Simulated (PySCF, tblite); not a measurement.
# C₅H₆F₂GeO: geometry, infrared bands and NMR shifts

What infrared bands and NMR shifts should C₅H₆F₂GeO (`FC1=C[CH2][GeH2][CH]=C(F)O1`) show?

Computed with tblite 0.8.0 and PySCF 2.14.0, with density-fitted response routines of our own, on a single molecule in the gas phase. Atoms count from 0, in the outputs and in this text.

## Step 1: The starting structure

15 atoms, charge 0, multiplicity 1; geometry from: force field or distance geometry start.

Bonds of the start (Å): F0–C1 1.36, C1–C2 1.30, C2–C3 1.46, C3–Ge4 1.94, Ge4–C5 1.92, C5–C6 1.33, C6–F7 1.37, C6–O8 1.36, O8–C1 1.39, C2–H9 1.12, C3–H10 1.12, C3–H11 1.12, Ge4–H12 1.55, Ge4–H13 1.53, C5–H14 1.07.

## Step 2: Geometry optimisation with GFN2-xTB

What the job is given:

```
{"job": {"kind": "relax", "xc": "GFN2-xTB", "basis": "xTB"}, "charge": 0, "multiplicity": 1}
F      0.132200     3.163300     0.100000
C      0.151900     1.805600     0.023900
C     -0.991900     1.237600    -0.202800
C     -1.497500    -0.117700    -0.377700
Ge    -0.455300    -1.479800     0.535300
C      1.357600    -1.159800    -0.009400
C      1.952300     0.023600    -0.073600
F      3.260800    -0.043200    -0.479500
O      1.401800     1.230300     0.228900
H     -1.806400     1.992800    -0.307100
H     -1.525700    -0.420900    -1.451100
H     -2.552500    -0.147400    -0.012100
H     -0.524000    -1.172100     2.055200
H     -0.885400    -2.914200     0.231800
H      1.977500    -1.990400    -0.283900
```

Launch:

```bash
OMP_NUM_THREADS=1 python probes_run.py task.json out
```

The driver reads the jobs from task.json and runs them one after another.

**Question.** This job is followed by: GFN2-xTB harmonic vibrations, gas phase; GIAO PBE0/pcSseg-1 NMR shielding, non-relativistic, gas phase. What will the session give for the following? strongest single infrared mode (GFN2-xTB); zero-point energy (GFN2-xTB); ¹³C shifts against TMS (PBE0/pcSseg-1); ¹H shifts against TMS (PBE0/pcSseg-1, means over atoms taken as alike); ¹⁹F shifts against CFCl3 (PBE0/pcSseg-1); ⁷³Ge shifts against GeMe4 (PBE0/pcSseg-1); ¹⁷O shifts against H2O (PBE0/pcSseg-1).

As calculated:

| quantity | value |
| --- | --- |
| strongest single infrared mode (GFN2-xTB) | 2018 cm⁻¹, 444 km/mol |
| zero-point energy (GFN2-xTB) | 58.5 kcal/mol |
| ¹³C shifts against TMS (PBE0/pcSseg-1) | 166.9, 165.4, 96.0, 72.1, 7.9 ppm |
| ¹H shifts against TMS (PBE0/pcSseg-1, means over atoms taken as alike) | 5.34, 4.44, 4.40, 1.78 ppm |
| ¹⁹F shifts against CFCl3 (PBE0/pcSseg-1) | -43.1, -76.8 ppm |
| ⁷³Ge shifts against GeMe4 (PBE0/pcSseg-1) | -162 ppm |
| ¹⁷O shifts against H2O (PBE0/pcSseg-1) | 192.3 ppm |

Relaxing lowered the energy by 0.708 eV in 62 steps; the close pair that moved most is Ge4–H12, from 1.552 to 1.501 Å. All 39 modes are real, so the xTB geometry is a minimum. The strongest single mode, at 2018 cm⁻¹, moves mainly H12. GFN2-xTB is a fitted tight-binding method: band positions and strengths are rough. Its intensities can rank the bands wrongly. At PBE0/pcSseg-1: Shielding is most anisotropic at F7 (span 195 ppm, paramagnetic term -258 ppm). Spin-orbit coupling is left out, which matters for shieldings and couplings at and beside the heavy atoms.

Wall times with 15 atoms in the input: PBE0/pcSseg-1 NMR shielding in PySCF, 72 s, on one thread of Arm Neoverse N1. The times give a sense of scale. The hosts were shared with other jobs, which can slow a run.
